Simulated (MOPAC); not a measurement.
**Si4H10 (n-SiSiSiSiH10), step by step**

We compute a geometry optimisation (singlet Si4H10, PM7), then the harmonic vibrations (singlet Si4H10, PM7), then energy and one-electron properties (singlet Si4H10, PM7), then the vertical excitations (singlet Si4H10, INDO/S(20 orbitals)), then a single-point energy (doublet [Si4H10]−, PM7), then a structure relaxation (doublet [Si4H10]−, PM7) of H10Si4. 

The results are computed with MOPAC 23.2.5.

10 further runs of the same task are left out: 2 that didn't finish, 8 set aside as unsound or not needed.

## (1) The system as given

Si4H10 has 14 atoms, charge 0, and is taken as a singlet. Geometry: relaxed at GFN2-xTB. The run starts from this shape.

Bond lengths: Si1–Si2 2.314 Å, Si2–Si3 2.325 Å, Si3–Si4 2.315 Å, Si1–H5 1.466 Å, Si1–H6 1.465 Å, Si1–H7 1.466 Å, Si2–H8 1.475 Å, Si2–H9 1.474 Å, Si3–H10 1.474 Å, Si3–H11 1.474 Å, Si4–H12 1.466 Å, Si4–H13 1.466 Å, Si4–H14 1.466 Å. Some angles: Si1–Si2–Si3 117.7°, Si2–Si3–Si4 117.7°, Si1–Si2–H8 109.3°, Si1–Si2–H9 109.5°, Si3–Si2–H8 108.1°, Si3–Si2–H9 108.6°, Si2–Si1–H5 110.8°, Si2–Si1–H6 112.2°, Si2–Si1–H7 114.5°, Si2–Si3–H10 108.6°.

## (2) A structure relaxation at PM7 (run 1)

The input, job.mop:

```
GNORM=0.05 BFGS CYCLES=300 PM7 AUX(PRECISION=9) THREADS=1
PM7 optimise

Si     3.000080     0.254670     0.187150
Si     0.928100    -0.714050    -0.164910
Si    -0.920110     0.693290    -0.253200
Si    -3.005410    -0.241070     0.120070
H      2.903570     1.349610     1.157500
H      3.556380     0.833010    -1.038730
H      4.018270    -0.662660     0.707150
H      0.681320    -1.728370     0.876510
H      0.964340    -1.519310    -1.398630
H     -0.917380     1.392100    -1.550480
H     -0.703870     1.791590     0.706480
H     -3.330450    -0.299130     1.548020
H     -4.114470     0.470250    -0.522220
H     -3.060370    -1.619920    -0.374700
```

On the command line:

```console
mopac job.mop
```

job.out:

```text
MOPAC v23.2.5
PM7 CALCULATION RESULTS
[...]
 *  GNORM      - EXIT WHEN GRADIENT NORM DROPS BELOW 0.050
[...]
           Empirical Formula: H10 Si4  =    14 atoms
      MOLECULAR POINT GROUP   :   C1
[...]
 CYCLE:     1 TIME:   0.023 TIME LEFT:  2.00D  GRAD.:    30.060 HEAT:  37.30756
[...]
 CYCLE:    58 TIME:   0.016 TIME LEFT:  2.00D  GRAD.:     0.108 HEAT:  32.02591
[...]
     SCF FIELD WAS ACHIEVED
[...]
          FINAL HEAT OF FORMATION =         32.02590 KCAL/MOL =     133.99638 KJ/MOL
          COSMO AREA              =        183.04 SQUARE ANGSTROMS
          COSMO VOLUME            =        191.25 CUBIC ANGSTROMS
          GRADIENT NORM           =          0.02123          =       0.00568 PER ATOM
          IONIZATION POTENTIAL    =         10.499768 EV
          HOMO LUMO ENERGIES (EV) =        -10.500  0.053
          NO. OF FILLED LEVELS    =         13
          MOLECULAR WEIGHT        =        122.4210         POINT GROUP:  C2h
[...]
              NET ATOMIC CHARGES AND DIPOLE CONTRIBUTIONS
  ATOM NO.   TYPE          CHARGE      No. of ELECS.   s-Pop       p-Pop       d-Pop
    1         Si          -0.059823        4.0598     0.90584     3.05377     0.10021
    2         Si          -0.123125        4.1231     0.88073     3.13821     0.10419
    3         Si          -0.123122        4.1231     0.88073     3.13821     0.10418
    4         Si          -0.059826        4.0598     0.90584     3.05377     0.10021
    5          H           0.028739        0.9713     0.97126
    6          H           0.028743        0.9713     0.97126
    7          H           0.030360        0.9696     0.96964
    8          H           0.047548        0.9525     0.95245
    9          H           0.047564        0.9524     0.95244
   10          H           0.047551        0.9524     0.95245
   11          H           0.047539        0.9525     0.95246
   12          H           0.028745        0.9713     0.97126
[...]
 DIPOLE           X         Y         Z       TOTAL
 POINT-CHG.     0.000    -0.001    -0.000     0.001
 HYBRID         0.000     0.001     0.001     0.001
 SUM            0.000     0.000     0.000     0.000
[...]
 * JOB ENDED NORMALLY *
[...]
```

Run time: 0.8 s. Hardware: 1 thread of Arm Neoverse N1, shared host.

Step by step:

| step | energy from the first frame kept (eV) | largest force (eV/Å) |
| --- | --- | --- |
| 0 | 0.0000 | 0.6782 |
| 3 | -0.1054 | 0.5894 |
| 6 | -0.1556 | 0.2199 |
| 9 | -0.1683 | 0.1302 |
| 12 | -0.1834 | 0.1639 |
| 15 | -0.1942 | 0.1541 |
| 18 | -0.2043 | 0.1716 |
| 21 | -0.2149 | 0.1419 |
| 24 | -0.2216 | 0.0637 |
| 27 | -0.2239 | 0.0449 |
| 30 | -0.2245 | 0.0140 |
| 33 | -0.2260 | 0.0543 |
| 36 | -0.2276 | 0.0233 |
| 39 | -0.2280 | 0.0120 |
| 42 | -0.2282 | 0.0163 |
| 45 | -0.2286 | 0.0167 |
| 48 | -0.2290 | 0.0101 |
| 51 | -0.2290 | 0.0054 |
| 54 | -0.2290 | 0.0039 |
| 57 | -0.2290 | 0.0025 |

After the run. Bond lengths: Si1–Si2 2.203 Å, Si2–Si3 2.210 Å, Si3–Si4 2.203 Å, Si1–H5 1.463 Å, Si1–H6 1.463 Å, Si1–H7 1.464 Å, Si2–H8 1.474 Å, Si2–H9 1.474 Å, Si3–H10 1.474 Å, Si3–H11 1.474 Å, Si4–H12 1.463 Å, Si4–H13 1.464 Å, Si4–H14 1.463 Å. Some angles: Si1–Si2–Si3 114.8°, Si2–Si3–Si4 114.7°, Si1–Si2–H8 108.0°, Si1–Si2–H9 108.0°, Si3–Si2–H8 109.5°, Si3–Si2–H9 109.5°, Si2–Si1–H5 111.7°, Si2–Si1–H6 111.7°, Si2–Si1–H7 109.8°, Si2–Si3–H10 109.5°.

## (3) The harmonic vibrations at PM7 (run 2)

The input, calc.mop:

```
LET FORCE THERMO(298,598,100) PM7 AUX(PRECISION=9) THREADS=1
H10Si4

Si 2.871374 1 0.186847 1 0.064709 1
Si 0.877923 1 -0.743998 1 -0.051845 1
Si -0.798804 1 0.681903 1 -0.254478 1
Si -2.791735 1 -0.250084 1 -0.371144 1
H 2.985238 1 1.078951 1 1.219201 1
H 3.175423 1 0.965818 1 -1.136280 1
H 3.895897 1 -0.850079 1 0.197191 1
H 0.684323 1 -1.561467 1 1.159729 1
H 0.874245 1 -1.672364 1 -1.197176 1
H -0.605382 1 1.498718 1 -1.466527 1
H -0.795426 1 1.610766 1 0.890477 1
H -3.094001 1 -1.032590 1 0.827983 1
H -3.817773 1 0.785743 1 -0.500274 1
H -2.905528 1 -1.139443 1 -1.527706 1
```

On the command line:

```console
mopac calc.mop
```

calc.out:

```text
MOPAC v23.2.5
PM7 CALCULATION RESULTS
[...]
           Empirical Formula: H10 Si4  =    14 atoms
      MOLECULAR POINT GROUP   :   C2h
[...]
 DIPOLE           X         Y         Z       TOTAL
 POINT-CHG.     0.000    -0.001     0.000     0.001
 HYBRID        -0.001     0.001    -0.001     0.001
 SUM           -0.000     0.000    -0.000     0.000
          GRADIENT NORM =   0.04562
[...]
          ZERO POINT ENERGY      53.096 KCAL/MOL
[...]
 FREQUENCY            43.05         Si 1 -- Si 2         +15.4% (746.2%)      0.0%
[...]
 FREQUENCY           106.43         Si 3 -- Si 4         +15.8% (297.6%)      0.2%
[...]
 FREQUENCY          2285.43         Si 1 -- H  6         +24.9% ( 50.3%)     98.5%
[...]
 FREQUENCY          2285.66         Si 4 -- H 12         +24.8% ( 50.3%)     98.4%
[...]
 FREQUENCY          2296.48         Si 4 -- H 14         +18.4% ( 42.3%)     98.1%
[...]
 FREQUENCY          2296.71         Si 1 -- H  5         +18.3% ( 42.2%)     98.0%
[...]
   TEMP. (K)   PARTITION FUNCTION   H.O.F.    ENTHALPY  HEAT CAPACITY ENTROPY
                                   KCAL/MOL   CAL/MOLE    CAL/K/MOL  CAL/K/MOL
 298.00  VIB.     0.4606D+03                  4288.4262    29.5178    26.5771
         ROT.     0.1729D+06                   888.2803     2.9808    26.9476
         INT.     0.7964D+08                  5176.7065    32.4986    53.5247
         TRA.     0.1310D+28                  1480.4672     4.9680    40.3188
         TOT.                       32.026    6657.1737    37.4667    93.8435
 298.00  VIB.     0.4606D+03                  4288.4262    29.5178    26.5771
         ROT.     0.1729D+06                   888.2803     2.9808    26.9476
[...]
           FORCE CONSTANT IN CARTESIAN COORDINATES (Millidynes/A)
    ATOM   CHEMICAL       X               Y               Z
   NUMBER   SYMBOL  FORCE CONSTANT  FORCE CONSTANT  FORCE CONSTANT
      1      Si        3.266080        4.415747        4.403040
      2      Si        2.925859        3.261277        4.198354
      3      Si        2.925859        3.261277        4.198354
      4      Si        3.266080        4.415747        4.403040
      5       H        0.648299        0.836952        2.053078
      6       H        0.648457        0.837040        2.052832
      7       H        0.582832        2.686130        0.259016
      8       H        0.516038        0.963041        1.979374
      9       H        0.515910        0.962946        1.979597
     10       H        0.516038        0.963041        1.979374
[...]
 * JOB ENDED NORMALLY *
[...]
```

It took 0.46 s on 1 thread of Arm Neoverse N1, shared host.

## (4) Energy and one-electron properties at PM7 (run 3)

The input, mol.mop:

```
PL ENPART 1SCF SINGLET PRTINT PM7 AUX(PRECISION=6) THREADS=1
PM7 properties

Si     2.871374 1     0.186847 1     0.064709 1
Si     0.877923 1    -0.743998 1    -0.051845 1
Si    -0.798804 1     0.681903 1    -0.254478 1
Si    -2.791735 1    -0.250084 1    -0.371144 1
H      2.985238 1     1.078951 1     1.219201 1
H      3.175423 1     0.965818 1    -1.136280 1
H      3.895897 1    -0.850079 1     0.197191 1
H      0.684323 1    -1.561467 1     1.159729 1
H      0.874245 1    -1.672364 1    -1.197176 1
H     -0.605382 1     1.498718 1    -1.466527 1
H     -0.795426 1     1.610766 1     0.890477 1
H     -3.094001 1    -1.032590 1     0.827983 1
H     -3.817773 1     0.785743 1    -0.500274 1
H     -2.905528 1    -1.139443 1    -1.527706 1
```

On the command line:

```console
mopac mol.mop
```

mol.out:

```text
MOPAC v23.2.5
PM7 CALCULATION RESULTS
[...]
           Empirical Formula: H10 Si4  =    14 atoms
      MOLECULAR POINT GROUP   :   C2h
[...]
     SCF FIELD WAS ACHIEVED
[...]
          FINAL HEAT OF FORMATION =         32.02589 KCAL/MOL =     133.99631 KJ/MOL
          COSMO AREA              =        183.04 SQUARE ANGSTROMS
          COSMO VOLUME            =        191.25 CUBIC ANGSTROMS
          IONIZATION POTENTIAL    =         10.499791 EV
          HOMO LUMO ENERGIES (EV) =        -10.500  0.053
          NO. OF FILLED LEVELS    =         13
          MOLECULAR WEIGHT        =        122.4210         POINT GROUP:  C2h
[...]
              NET ATOMIC CHARGES AND DIPOLE CONTRIBUTIONS
  ATOM NO.   TYPE          CHARGE      No. of ELECS.   s-Pop       p-Pop       d-Pop
    1         Si          -0.059833        4.0598     0.90584     3.05378     0.10021
    2         Si          -0.123118        4.1231     0.88072     3.13820     0.10419
    3         Si          -0.123115        4.1231     0.88073     3.13820     0.10418
    4         Si          -0.059836        4.0598     0.90583     3.05378     0.10022
    5          H           0.028738        0.9713     0.97126
    6          H           0.028741        0.9713     0.97126
    7          H           0.030361        0.9696     0.96964
    8          H           0.047551        0.9524     0.95245
    9          H           0.047567        0.9524     0.95243
   10          H           0.047554        0.9524     0.95245
   11          H           0.047543        0.9525     0.95246
   12          H           0.028743        0.9713     0.97126
[...]
 DIPOLE           X         Y         Z       TOTAL
 POINT-CHG.     0.000    -0.001    -0.000     0.001
 HYBRID         0.000     0.001     0.001     0.001
 SUM            0.000     0.000     0.000     0.000
[...]
 * JOB ENDED NORMALLY *
[...]
```

Run time: 0.06 s. Hardware: 1 thread of Arm Neoverse N1, shared host.

Atomic charges (e):

| atom | program's own |
| --- | --- |
| Si1 | -0.060 |
| Si2 | -0.123 |
| Si3 | -0.123 |
| Si4 | -0.060 |
| H5 | +0.029 |
| H6 | +0.029 |
| H7 | +0.030 |
| H8 | +0.048 |
| H9 | +0.048 |
| H10 | +0.048 |
| H11 | +0.048 |
| H12 | +0.029 |
| H13 | +0.030 |
| H14 | +0.029 |

(Continued in part 2 of 2.)
